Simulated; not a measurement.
# ZrN: the cost of one run

Method: DFT PBE, scalar-relativistic, plane waves, PAW.

41 further runs of the same task are left out: 41 set aside as unsound or not needed. Runs told in other sessions of the task aren't counted.

## Step 1: The structure to begin with

The structure is hexagonal, space group P6_3/mmc (No. 194). Conventional cell: a = 3.193 Å, b = 3.193 Å, c = 5.494 Å, α = 90.00°, β = 90.00°, γ = 120.00°. Zr (site symmetry -6m2) has 6 N at 2.30 Å in its first shell of neighbours. N (site symmetry -3m) is surrounded by 6 Zr at 2.30 Å.

Structure file:

```cif
data_structure
_symmetry_space_group_name_H-M 'P 1'
_symmetry_Int_Tables_number 1
_cell_length_a 3.1929
_cell_length_b 3.1929
_cell_length_c 5.4944
_cell_angle_alpha 90.000
_cell_angle_beta 90.000
_cell_angle_gamma 120.000
_cell_volume 48.51
loop_
_atom_site_label
_atom_site_type_symbol
_atom_site_fract_x
_atom_site_fract_y
_atom_site_fract_z
_atom_site_occupancy
Zr1 Zr 0.33333 0.66667 0.25000 1
Zr2 Zr 0.66667 0.33333 0.75000 1
N1 N 0.00000 0.00000 0.00000 1
N2 N 0.00000 0.00000 0.50000 1
```

It goes back to an entry of the Materials Project, which need not be the stable form.

It is the result of an earlier relaxation at this level (volume 12.13 Å³/atom; gap on the mesh: none (metal)).

## Step 2: What is varied

The energy is mapped over the lattice constants a and c of the conventional cell.

The axes are (1) lattice constant a (and b): 9 values from 3.033 to 3.353 Å; (2) lattice constant c: 9 values from 4.835 to 6.154 Å.

Nothing else is relaxed (symmetry fixes all fractional coordinates). Energies count from the relaxed crystal. Points are written as (first, second).

## Step 3: Grid point (3.073 Å, 4.835 Å)

File input.yaml:

```yaml
crystal:
  lattice:
    - [3.0731, 0.0, 0.0]
    - [-1.53655, 2.6613826684, 0.0]
    - [0.0, 0.0, 4.8351]
  atoms:
    - { symbol: Zr, position: [0.3333333333, 0.6666666667, 0.25] }
    - { symbol: Zr, position: [0.6666666667, 0.3333333333, 0.75] }
    - { symbol: "N", position: [0.0, 0.0, 0.0] }
    - { symbol: "N", position: [0.0, 0.0, 0.5] }
basis:
  ecutwfc: 520.0
kpoints:
  mp_grid: { grid: [15, 15, 8] }
hamiltonian:
  xc: pbe
  pseudopotentials: { kind: paw, paw: { folder: soft_1 } }
scf:
  occupations: { method: gaussian, width: 0.15 }
output:
  forces: true
  stress: true
  eigenvalues: true
```

On the command line:

```bash
$ dft run input.yaml --threads 2 --pin off --max-ram 4096MiB --backend cpu --events-out ev --progress --plain --runs-dir out
```

**Question.** How long does this run take on 2 threads of Arm Neoverse V1, shared host, and how much memory does it need?

About 3.7 s, with a peak of 0.39 GiB.
